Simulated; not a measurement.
# KTaH6: what a guessed cell relaxes into, part 3 of 3

The task: take a trial cell of KTaH6 to zero force and stress.

DFT PBE, scalar-relativistic, plane waves, PAW.

## Step 4: Final relaxation

The end of the coarse run is made exact in the group found at a tolerance of 0.06 Å and reduced to its primitive cell.

File input.yaml:

```yaml
crystal:
  lattice:
    - [5.3113786019, 0.0, 0.0]
    - [-2.655689301, 4.5997887984, 0.0]
    - [0.0, 0.0, 6.5083264952]
  atoms:
    - { symbol: K, position: [0.0, 0.0, 0.0] }
    - { symbol: Ta, position: [0.0, 0.0, 0.5] }
    - { symbol: H, position: [0.7317446224, 0.4634892448, 0.0] }
    - { symbol: H, position: [0.5365107552, 0.2682553776, 0.0] }
    - { symbol: H, position: [0.7317446224, 0.2682553776, 0.0] }
    - { symbol: H, position: [0.2682553776, 0.5365107552, 0.0] }
    - { symbol: H, position: [0.4634892448, 0.7317446224, 0.0] }
    - { symbol: H, position: [0.2682553776, 0.7317446224, 0.0] }
basis:
  ecutwfc: 420
kpoints:
  mp_grid: { grid: [12, 12, 6] }
hamiltonian:
  xc: pbe
scf:
  occupations: { method: gaussian, width: 0.1 }
output:
  forces: true
  stress: true
  eigenvalues: true
relax:
  adjacent_minimum: "off"
  f_tol: 0.01
  max_steps: 80
  cell: { stress_tol: 0.05 }
```

Run with:

```sh
$ dft run input.yaml --threads 1 --pin off --max-ram 2048MiB --backend cpu --events-out ev --progress --plain --runs-dir out
```

What it wrote:

```text
Warning: RAYON_NUM_THREADS=1 ignored (pool sized by the plan → 1); use --threads N
Engine: dft, aarch64-unknown-linux-gnu
Pseudopotentials: kind: paw
Pseudopotential: K, paw, valence charge 9, recommended cutoff 420 eV (normal), K.paw
Pseudopotential: Ta, paw, valence charge 13, recommended cutoff 420 eV (normal), Ta.paw
Pseudopotential: H, paw, valence charge 1, recommended cutoff 420 eV (normal), H.paw
Functional definition: PBE
  parameter kappa = 0.804
  parameter beta = 0.06672455060314922
  exchange = pbe_x(kappa = kappa, mu = beta*pi^2/3)
  correlation = pbe_c(beta = beta)
Crystal: 8 atoms, lattice volume = 159.006 Å³
Basis set: ecut = 420 eV, 3087 PW (Γ), exchange–correlation on 72×72×90 points (8 copies of the dense FFT grid, shifted against one another)
Bands: 22, of which v1, the nominal top of the filled ones, is band 14 counted from 1 (13 counted from 0)
Symmetry: 24 space group operations
Space group: P6/mmm (ITA 191), of the structure as read, at distance tolerance 5.4e-5 Å
k-points: 76 of 864
Non-local potential: K, projectors of the file, l = 0: 3, l = 1: 2, l = 2: 2
Non-local potential: Ta, projectors of the file, l = 0: 3, l = 1: 2, l = 2: 2, l = 3: 1
Non-local potential: H, projectors of the file, l = 0: 2, l = 1: 1
PAW form: soft (Blöchl's): semilocal exchange-correlation on the pseudo side does not see the compensation charge
PAW one-centre angular grid: K, 110 points (default); XC on 64 Gauss nodes
PAW one-centre angular grid: Ta, 590 points (default); XC on 64 Gauss nodes
PAW one-centre angular grid: H, 110 points (default); XC on 64 Gauss nodes
Initial density: superposition of atomic densities (neutral atoms: chi_scale 0, normalization atom), corrected by the library's trained network
Initial wavefunctions: pseudopotential atomic-orbital guess
Functional: x = pbe(κ = 0.804, μ = 0.2195149727645171), c = pbe(β = 0.06672455060314922)
SCF iter   1: F=—  HF=-11549.988691 eV  |F-HF|=—  |Δ(HF+E_count)|=         —  Δρ=2.67e-2  dr2=6.37e0  ethr=1.77e-3  ⟨swp⟩=6.3  Hψ=9001  notcnv=0
preconditioner: auto → LDOS  [metal: Δε(μ)=0.004 eV  Ē_g=2.013 eV  σ=0.100 eV  W_gap=0.02  n_scr=22 (ndim 8)  ℏωp=8.3 eV  f_vac=0.022  D(μ)=12.69/eV (n_scr^D=156)  β→1.0]
SCF iter   2: F=—  HF=-11549.584690 eV  |F-HF|=—  |Δ(HF+E_count)|=   4.04e-1  Δρ=1.96e-2  dr2=1.89e0  ethr=1.77e-3  ⟨swp⟩=2.4  Hψ=3188  notcnv=0  defer=39
SCF iter   3: F=—  HF=-11549.587897 eV  |F-HF|=—  |Δ(HF+E_count)|=   3.21e-3  Δρ=1.39e-2  dr2=4.63e-1  ethr=1.77e-3  ⟨swp⟩=2.2  Hψ=2612  notcnv=0  defer=41
SCF iter   4: F=—  HF=-11549.540497 eV  |F-HF|=—  |Δ(HF+E_count)|=   4.74e-2  Δρ=4.12e-3  dr2=9.59e-2  ethr=1.65e-3  ⟨swp⟩=1.0  Hψ=2007  notcnv=0  defer=39
SCF iter   5: F=—  HF=-11549.539124 eV  |F-HF|=—  |Δ(HF+E_count)|=   1.37e-3  Δρ=1.49e-3  dr2=1.35e-2  ethr=3.42e-4  ⟨swp⟩=1.2  Hψ=1661  notcnv=0  defer=40
SCF iter   6: F=—  HF=-11549.539320 eV  |F-HF|=—  |Δ(HF+E_count)|=   1.96e-4  Δρ=5.89e-4  dr2=1.62e-3  ethr=4.83e-5  ⟨swp⟩=1.0  Hψ=1663  notcnv=0  defer=41
SCF iter   7: F=—  HF=-11549.539457 eV  |F-HF|=—  |Δ(HF+E_count)|=   1.37e-4  Δρ=5.53e-4  dr2=1.73e-3  ethr=5.78e-6  ⟨swp⟩=1.1  Hψ=1646  notcnv=0  defer=41
SCF iter   8: F=—  HF=-11549.539416 eV  |F-HF|=—  |Δ(HF+E_count)|=   4.15e-5  Δρ=3.99e-4  dr2=9.45e-4  ethr=5.78e-6  ⟨swp⟩=1.0  Hψ=1613  notcnv=0  defer=41
SCF iter   9: F=—  HF=-11549.539366 eV  |F-HF|=—  |Δ(HF+E_count)|=   4.98e-5  Δρ=3.64e-5  dr2=3.76e-6  ethr=3.38e-6  ⟨swp⟩=1.0  Hψ=1613  notcnv=0  defer=41
SCF iter  10: F=—  HF=-11549.539350 eV  |F-HF|=—  |Δ(HF+E_count)|=   1.59e-5  Δρ=1.71e-5  dr2=8.39e-7  ethr=1.34e-8  ⟨swp⟩=2.0  Hψ=2362  notcnv=0  defer=45
SCF iter  11: F=-11549.539350 eV  HF=-11549.539350 eV  |F-HF|=1.58e-8  |Δ(HF+E_count)|=   5.77e-8  Δρ=2.80e-6  dr2=2.85e-8  ethr=3.57e-10  ⟨swp⟩=6.2  Hψ=6292  notcnv=0
SCF 1 converged in 11 iterations: F = -11549.539350 eV  dr2 = 2.85e-8
relax step   1: F+E_penalty+E_count = -11549.53934993 eV  Δ(F+E_penalty+E_count) = +0.000e0 eV  max|allowed force component| = 1.639e-2 eV/Å  Δτ_max = 0.0000 Å  P = +0.041 GPa  Ω = 159.006 Å³  (11 SCF iters, dr2 threshold 1.00e-7 eV, accepted)
Crystal: 8 atoms, lattice volume = 159.632 Å³
Initial density: handed on by an earlier stage of this run
Initial wavefunctions: those handed on with the density
iter 1 solved again at ethr=1.18e-5 eV; its pass at ethr=3.10e-3 eV (dr2=3.30e-3 eV) is discarded
SCF iter   1: F=—  HF=-11549.539592 eV  |F-HF|=—  |Δ(HF+E_count)|=         —  Δρ=7.00e-4  dr2=3.42e-3  ethr=1.18e-5  ⟨swp⟩=2.0  Hψ=8782  notcnv=0
preconditioner: auto → LDOS  [metal: Δε(μ)=0.002 eV  Ē_g=1.957 eV  σ=0.100 eV  W_gap=0.01  n_scr=22 (ndim 8)  ℏωp=8.3 eV  f_vac=0.018  D(μ)=19.13/eV (n_scr^D=272)  β→1.0]
SCF iter   2: F=—  HF=-11549.539416 eV  |F-HF|=—  |Δ(HF+E_count)|=   1.76e-4  Δρ=3.74e-4  dr2=2.38e-4  ethr=1.18e-5  ⟨swp⟩=1.0  Hψ=1672  notcnv=0
SCF iter   3: F=—  HF=-11549.539418 eV  |F-HF|=—  |Δ(HF+E_count)|=   1.64e-6  Δρ=2.56e-4  dr2=9.99e-5  ethr=8.51e-7  ⟨swp⟩=2.4  Hψ=2356  notcnv=0
SCF iter   4: F=—  HF=-11549.539392 eV  |F-HF|=—  |Δ(HF+E_count)|=   2.58e-5  Δρ=4.87e-5  dr2=8.54e-6  ethr=3.57e-7  ⟨swp⟩=1.0  Hψ=1672  notcnv=0
SCF iter   5: F=—  HF=-11549.539399 eV  |F-HF|=—  |Δ(HF+E_count)|=   6.61e-6  Δρ=1.70e-5  dr2=8.38e-7  ethr=3.05e-8  ⟨swp⟩=2.0  Hψ=2288  notcnv=0
SCF iter   6: F=—  HF=-11549.539399 eV  |F-HF|=—  |Δ(HF+E_count)|=   9.99e-8  Δρ=8.61e-6  dr2=2.38e-7  ethr=2.99e-9  ⟨swp⟩=2.0  Hψ=2161  notcnv=0
SCF iter   7: F=—  HF=-11549.539399 eV  |F-HF|=—  |Δ(HF+E_count)|=   1.88e-8  Δρ=3.83e-6  dr2=7.77e-8  ethr=8.48e-10  ⟨swp⟩=2.2  Hψ=2126  notcnv=0
SCF iter   8: F=-11549.539399 eV  HF=-11549.539399 eV  |F-HF|=3.46e-10  |Δ(HF+E_count)|=   3.01e-9  Δρ=1.21e-6  dr2=3.40e-9  ethr=6.00e-11  ⟨swp⟩=3.0  Hψ=5098  notcnv=0
SCF 2 converged in 8 iterations: F = -11549.539399 eV  dr2 = 3.40e-9
relax step   2: F+E_penalty+E_count = -11549.53939878 eV  Δ(F+E_penalty+E_count) = -4.885e-5 eV  max|allowed force component| = 1.716e-4 eV/Å  Δτ_max = 0.0020 Å  P = +0.031 GPa  Ω = 159.632 Å³  energy of the carried Pulay correction = -2.863e-4 eV  (8 SCF iters, dr2 threshold 1.68e-8 eV, accepted)
Crystal: 8 atoms, lattice volume = 160.352 Å³
iter 1 solved again at ethr=9.20e-6 eV; its pass at ethr=3.10e-3 eV (dr2=2.57e-3 eV) is discarded
SCF iter   1: F=—  HF=-11549.539369 eV  |F-HF|=—  |Δ(HF+E_count)|=         —  Δρ=6.52e-4  dr2=2.71e-3  ethr=9.20e-6  ⟨swp⟩=3.0  Hψ=9121  notcnv=0
preconditioner: auto → LDOS  [metal: Δε(μ)=0.003 eV  Ē_g=1.953 eV  σ=0.100 eV  W_gap=0.01  n_scr=22 (ndim 8)  ℏωp=8.3 eV  f_vac=0.019  D(μ)=19.11/eV (n_scr^D=272)  β→1.0]
SCF iter   2: F=—  HF=-11549.539247 eV  |F-HF|=—  |Δ(HF+E_count)|=   1.22e-4  Δρ=4.78e-4  dr2=3.72e-4  ethr=9.20e-6  ⟨swp⟩=1.0  Hψ=1672  notcnv=0
SCF iter   3: F=—  HF=-11549.539214 eV  |F-HF|=—  |Δ(HF+E_count)|=   3.30e-5  Δρ=1.19e-4  dr2=2.77e-5  ethr=1.33e-6  ⟨swp⟩=1.4  Hψ=1731  notcnv=0
SCF iter   4: F=—  HF=-11549.539201 eV  |F-HF|=—  |Δ(HF+E_count)|=   1.33e-5  Δρ=3.68e-5  dr2=5.37e-6  ethr=9.91e-8  ⟨swp⟩=1.9  Hψ=2249  notcnv=0
SCF iter   5: F=—  HF=-11549.539206 eV  |F-HF|=—  |Δ(HF+E_count)|=   4.92e-6  Δρ=1.55e-5  dr2=9.65e-7  ethr=1.92e-8  ⟨swp⟩=2.0  Hψ=2006  notcnv=0
SCF iter   6: F=—  HF=-11549.539206 eV  |F-HF|=—  |Δ(HF+E_count)|=   1.28e-7  Δρ=6.84e-6  dr2=1.55e-7  ethr=3.45e-9  ⟨swp⟩=2.0  Hψ=2042  notcnv=0
SCF iter   7: F=—  HF=-11549.539206 eV  |F-HF|=—  |Δ(HF+E_count)|=   1.81e-8  Δρ=2.92e-6  dr2=3.44e-8  ethr=5.54e-10  ⟨swp⟩=2.4  Hψ=2327  notcnv=0
SCF iter   8: F=-11549.539206 eV  HF=-11549.539206 eV  |F-HF|=1.48e-9  |Δ(HF+E_count)|=   3.52e-9  Δρ=1.04e-6  dr2=4.46e-9  ethr=2.25e-11  ⟨swp⟩=2.9  Hψ=5300  notcnv=0
SCF 3 converged in 8 iterations: F = -11549.539206 eV  dr2 = 4.46e-9
relax step   3: F+E_penalty+E_count = -11549.53920582 eV  Δ(F+E_penalty+E_count) = +1.930e-4 eV  max|allowed force component| = 4.173e-3 eV/Å  Δτ_max = 0.0015 Å  P = +0.007 GPa  Ω = 160.352 Å³  energy of the carried Pulay correction = -6.142e-4 eV  (8 SCF iters, dr2 threshold 6.29e-9 eV, accepted)
Initial wavefunctions: pseudopotential atomic-orbital guess (no wavefunctions were taken with the density)
iter 1 solved again at ethr=3.00e-6 eV; its pass at ethr=3.10e-3 eV (dr2=8.40e-4 eV) is discarded
SCF iter   1: F=—  HF=-11549.538877 eV  |F-HF|=—  |Δ(HF+E_count)|=         —  Δρ=9.94e-5  dr2=8.10e-7  ethr=3.00e-6  ⟨swp⟩=2.0  Hψ=11684  notcnv=0
eigensolver tolerance schedule: the retry pair's looser diagonalisation over-reported the residual by 1036.44 of it (diagonalisation noise at an unbounded share of the residual, at the tolerance the schedule requests for it); recorded, not acted on — ethr = c·dr2/N_el stays at c = 1.0e-1
preconditioner: auto → LDOS  [metal: Δε(μ)=0.003 eV  Ē_g=1.953 eV  σ=0.100 eV  W_gap=0.02  n_scr=22 (ndim 8)  ℏωp=8.3 eV  f_vac=0.020  D(μ)=19.01/eV (n_scr^D=272)  β→1.0]
SCF iter   2: F=—  HF=-11549.539829 eV  |F-HF|=—  |Δ(HF+E_count)|=   9.52e-4  Δρ=3.33e-5  dr2=1.82e-6  ethr=2.89e-9  ⟨swp⟩=3.0  Hψ=2807  notcnv=0
SCF iter   3: F=—  HF=-11549.539829 eV  |F-HF|=—  |Δ(HF+E_count)|=   1.30e-7  Δρ=2.11e-5  dr2=6.13e-7  ethr=2.89e-9  ⟨swp⟩=2.1  Hψ=2623  notcnv=0
SCF iter   4: F=—  HF=-11549.539828 eV  |F-HF|=—  |Δ(HF+E_count)|=   8.02e-8  Δρ=4.67e-6  dr2=3.90e-8  ethr=2.19e-9  ⟨swp⟩=1.0  Hψ=1672  notcnv=0
SCF iter   5: F=—  HF=-11549.539828 eV  |F-HF|=—  |Δ(HF+E_count)|=   3.57e-9  Δρ=1.23e-6  dr2=6.28e-9  ethr=1.39e-10  ⟨swp⟩=1.1  Hψ=1679  notcnv=0
SCF iter   6: F=—  HF=-11549.539829 eV  |F-HF|=—  |Δ(HF+E_count)|=   9.73e-9  Δρ=5.57e-7  dr2=8.89e-10  ethr=2.24e-11  ⟨swp⟩=2.4  Hψ=2323  notcnv=0
SCF iter   7: F=—  HF=-11549.539829 eV  |F-HF|=—  |Δ(HF+E_count)|=  4.75e-10  Δρ=1.46e-7  dr2=9.24e-11  ethr=3.17e-12  ⟨swp⟩=2.4  Hψ=2461  notcnv=0
SCF iter   8: F=-11549.539829 eV  HF=-11549.539829 eV  |F-HF|=1.82e-12  |Δ(HF+E_count)|=  7.09e-11  Δρ=5.67e-8  dr2=1.17e-11  ethr=1.00e-12  ⟨swp⟩=4.0  Hψ=4565  notcnv=0
SCF 4 converged in 8 iterations: F = -11549.539829 eV  dr2 = 1.17e-11
relax step   4: F+E_penalty+E_count = -11549.53982851 eV  Δ(F+E_penalty+E_count) = -6.227e-4 eV  max|allowed force component| = 3.587e-3 eV/Å  Δτ_max = 0.0000 Å  P = +0.010 GPa  Ω = 160.352 Å³  stress off target by 1.45e-2 GPa  SCF on the basis re-selected at this cell (its energy is not comparable with the rows above)  (8 SCF iters)
basis re-selected at this cell: Δ(F+E_penalty+E_count) = -6.227e-4 eV, ΔP = +0.003 GPa vs the last step (what re-selecting the basis moved, of the pressure what is left beyond the Pulay correction that the steps carried, after the strain that the cell walked since its last selection, with what the two solves' SCF thresholds leave and, on support functions, any second-order correction that the steps lacked; it is no measure of the basis error at this ecutwfc). This SCF's stress stands 1.45e-2 GPa from its target on what of the cell is left free (relax.cell.stress_tol is 5.00e-2 GPa) and its largest allowed force component is 3.59e-3 eV/Å (relax.f_tol is 1.00e-2 eV/Å): within both
SCF converged after 8 iterations
Free energy (F): -11549.539829 eV
Harris-Foulkes:  -11549.539829 eV  (|F-HF|=1.82e-12)
Internal energy: -11549.444768 eV  (E = F + TS)
E sigma→0 (E₀):  -11549.492298 eV
Entropy (-TS):   -0.095060 eV (-11.883 meV/atom)
Fermi energy:    1.914390 eV
--- Per-component energies (eV) ---
  E_band       = -490.799771
  E_kinetic    = 685.894291
  E_local      = -2239.614667  (includes V_loc(G=0)·N_el)
  E_nonlocal   = 36.353216
  E_hartree    = 795.441260
  E_xc         = -395.209188
  E_vxc        = -422.311605  (∫ρ·V_xc dr)
  E_paw        = -9179.446219  (= ΣΔE_a)
  E_vpaw       = -141.997861  (= ΣTr[D̂ρ^β])
  E_aug_tail   = -0.005677  (compensation charges beyond the density's cutoff)
  E_ewald      = -1252.857784
  E_smearing   = -0.095060  (= −TS)
  E_closure    = -0.000000  (closes the sum)
  Σ components = -11549.539829   (vs F -11549.539829, Δ=0.00e0)
--- Forces (eV/Å), atoms counted from 1 ---
  atom   1  K      0.00000000    -0.00000000     0.00000000
  atom   2  Ta     0.00000000    -0.00000000     0.00000000
  atom   3  H     -0.00000000     0.00358697    -0.00000000
  atom   4  H     -0.00310641    -0.00179349    -0.00000000
  atom   5  H      0.00310641    -0.00179349     0.00000000
  atom   6  H      0.00000000    -0.00358697     0.00000000
  atom   7  H      0.00310641     0.00179349     0.00000000
  atom   8  H     -0.00310641     0.00179349    -0.00000000
  max |Σ_I F_I| component: 1.73e-18 eV/Å
--- Stress (GPa, compression-positive) ---
        0.014466      -0.000000       0.000000
       -0.000000       0.014466      -0.000000
        0.000000      -0.000000       0.001316
  P = ⅓ Tr σ = 0.0101 GPa (0.101 kbar)
--- Band table (eV; the first three rows and the last of 76) ---
  k-point 0: bands = ["-67.1582", "-33.6846", "-33.6846", "-33.4157", "-28.6267", "-12.2382", "-12.2189", "-12.2189", "-9.2394", "-7.8528", "-0.5711", "1.5515", "1.5515", "1.7616", "2.0534", "2.0534", "2.3216", "2.3216", "3.2330", "3.8312", "3.8312", "7.1281"]
  k-point 1: bands = ["-67.1582", "-33.6846", "-33.6846", "-33.4158", "-28.6263", "-12.2453", "-12.2190", "-12.2190", "-9.2386", "-7.8529", "-0.5488", "1.5907", "1.5907", "1.8343", "2.0624", "2.0624", "2.2687", "2.2687", "3.3014", "3.9004", "3.9004", "6.6953"]
  k-point 2: bands = ["-67.1582", "-33.6846", "-33.6846", "-33.4161", "-28.6253", "-12.2594", "-12.2194", "-12.2194", "-9.2368", "-7.8530", "-0.5128", "1.6946", "1.6946", "2.0526", "2.0800", "2.0800", "2.1379", "2.1379", "3.3853", "4.0740", "4.0740", "6.0808"]
  k-point 75: bands = ["-67.1582", "-33.6849", "-33.6849", "-33.4162", "-28.6236", "-12.2974", "-12.2974", "-12.2634", "-8.4589", "-8.4589", "0.5706", "0.7056", "1.8844", "1.8844", "1.9466", "1.9466", "2.4072", "3.4228", "3.4228", "3.4270", "3.4270", "4.8655"]
--- Relaxed structure (3 steps of the walk, 3 accepted, 1 SCFs on fresh bases) ---
  F+E_penalty+E_count = -11549.53982851 eV   max|allowed force component| = 3.587e-3 eV/Å   (the final SCF, on the basis selected at the relaxed cell)
  cell:  # Å, volume = 160.3523 Å³
    - [5.335339181258332, 2.899734694782474e-11, 9.440889665007416e-34]
    - [-2.667669590654279, 4.620539268761685, -1.450024718866302e-34]
    - [1.1568445209811134e-33, 4.6273780839244534e-34, 6.50459872674546]
  atoms:
    - { symbol: K, position: [-6.4706047715644295e-21, 1.7678020992066286e-20, -2.897817305224548e-70] }
    - { symbol: Ta, position: [-6.470604771564426e-21, 1.7678020992066283e-20, 0.49999999999999994] }
    - { symbol: H, position: [0.7313676901936426, 0.4627353803872851, 1.0691058840368783e-50] }
    - { symbol: H, position: [0.5372646196127148, 0.26863230980635744, 0.0] }
    - { symbol: H, position: [0.7313676901936426, 0.26863230980635744, 2.1382117680737565e-50] }
    - { symbol: H, position: [0.2686323098063574, 0.5372646196127149, -1.0691058840368783e-50] }
    - { symbol: H, position: [0.4627353803872851, 0.7313676901936427, -1.0691058840368783e-50] }
    - { symbol: H, position: [0.2686323098063574, 0.7313676901936427, -1.0691058840368783e-50] }
```

Run time: 53 s. Hardware: 1 thread of Arm Neoverse V2, shared host; peak memory 0.53 GiB.

Step by step:

```
step  E - E(step 1) (eV/cell)  largest force component (eV/Å)  pressure (GPa)  volume (Å³)
   1                   0.0000                          0.0164            0.04       159.01
   2                   0.0000                          0.0002            0.03       159.63
   3                   0.0001                          0.0042            0.01       160.35
   4                  -0.0005                          0.0036            0.01       160.35
```

Step 1 is the start. Step 4 repeats the geometry before it on a plane-wave basis chosen anew for that cell, so its energy need not be comparable with the rows above.

|  | before | after | change |
| --- | --- | --- | --- |
| a (Å) | 5.311 | 5.335 | +0.5 % |
| b (Å) | 5.311 | 5.335 | +0.5 % |
| c (Å) | 6.508 | 6.505 | -0.1 % |
| volume (Å³/atom) | 19.88 | 20.04 | +0.8 % |
| shortest distance (Å) | 1.037 | 1.036 | -0.1 % |
| space group (0.01 Å) | P6/mmm | P6/mmm | same |

Forces and stress were held to the start's 24 operations: a distortion of lower symmetry was not tested.

## Step 5: A run with other settings

File input.yaml:

```yaml
crystal:
  lattice:
    - [5.3353391813, 0.0, 0.0]
    - [-2.6676695907, 4.6205392688, 0.0]
    - [0.0, 0.0, 6.5045987267]
  atoms:
    - { symbol: K, position: [0.0, 0.0, 0.0] }
    - { symbol: Ta, position: [0.0, 0.0, 0.5] }
    - { symbol: H, position: [0.7313676902, 0.4627353804, 0.0] }
    - { symbol: H, position: [0.5372646196, 0.2686323098, 0.0] }
    - { symbol: H, position: [0.7313676902, 0.2686323098, 0.0] }
    - { symbol: H, position: [0.2686323098, 0.5372646196, 0.0] }
    - { symbol: H, position: [0.4627353804, 0.7313676902, 0.0] }
    - { symbol: H, position: [0.2686323098, 0.7313676902, 0.0] }
basis:
  ecutwfc: 420
kpoints:
  mp_grid: { grid: [12, 12, 6] }
hamiltonian:
  xc: pbe
scf:
  occupations: { method: gaussian, width: 1.0 }
  max_iter: 60
output:
  forces: true
  eigenvalues: true
  stress: true
```

Run with:

```sh
$ dft run input.yaml --threads 1 --pin off --max-ram 2048MiB --backend cpu --events-out ev --progress --plain --runs-dir out
```

What it wrote, cut to the lines that bear on the results:

```text
Warning: RAYON_NUM_THREADS=1 ignored (pool sized by the plan → 1); use --threads N
band count auto-derived: 25 (N_el = 28.0; filled up to band 14; 22 by the electrons, moments and atoms)
[...]
[... 3 set-up lines as earlier in the session ...]
[...]
  atom   5  H     -0.01650502     0.00952918     0.00000000
  atom   6  H     -0.00000000     0.01905836     0.00000000
  atom   7  H     -0.01650502    -0.00952918     0.00000000
  atom   8  H      0.01650502    -0.00952918     0.00000000
[...]
--- Stress (GPa, compression-positive) ---
        0.963542      -0.000000       0.000000
       -0.000000       0.963542       0.000000
        0.000000       0.000000       1.559611
  P = ⅓ Tr σ = 1.1622 GPa (11.622 kbar)
--- Band table (eV; the first three rows and the last of 76) ---
[... band rows left out ...]
[...]
```

It took 13 s on 1 thread of Arm Neoverse V2, shared host; peak memory 0.52 GiB.

## Step 6: Checking the result

The run converged and reported no error. Convergence says nothing about whether the input makes sense.

The suspect setting: scf.occupations.width is 1.0. Occupations are smeared over electronvolts, wider than many features of the bands.

The way back: set scf.occupations.width to 0.1.

| run | ending | energy change | pressure (GPa) | gap (eV) | force (eV/Å) | cycles | time |
| --- | --- | --- | --- | --- | --- | --- | --- |
| step 4 | converged | 0 | 0.0 | 0.00 | 0.00 | - | 53 s |
| altered | converged | -78.9 meV/atom (σ→0) | 1.2 | 0.00 | 0.02 | 8 | 13 s |

Changing the smearing moves the energy by -78.9 meV/atom (σ→0 values), and the pressure goes from 0.0 to 1.2 GPa.

## Step 7: Outcome

The summary covers parts 1 to 3. Changes of volume or cell count from the first structure of part 1.

| quantity | value |
| --- | --- |
| symmetry at the end (tolerance 0.05 Å) | space group P6/mmm (No. 191) |
| conventional cell | a = 5.335 Å, b = 5.335 Å, c = 6.505 Å, α = 90.00°, β = 90.00°, γ = 120.00° |
| volume | 20.04 Å³/atom |
| energy over the elements (uncorrected; H, N, O, F and Cl as molecules) | +1.97 eV/atom |
| gap on the mesh | none (metal) |

The space group P6/mmm (No. 191) is kept, and the volume per atom grows by 116.8 % from the first guess. With a positive formation energy it can't be a ground state. No finished test with a distortion of lower symmetry is shown, so the end may be a saddle point. The runs treat Ta without spin-orbit coupling.
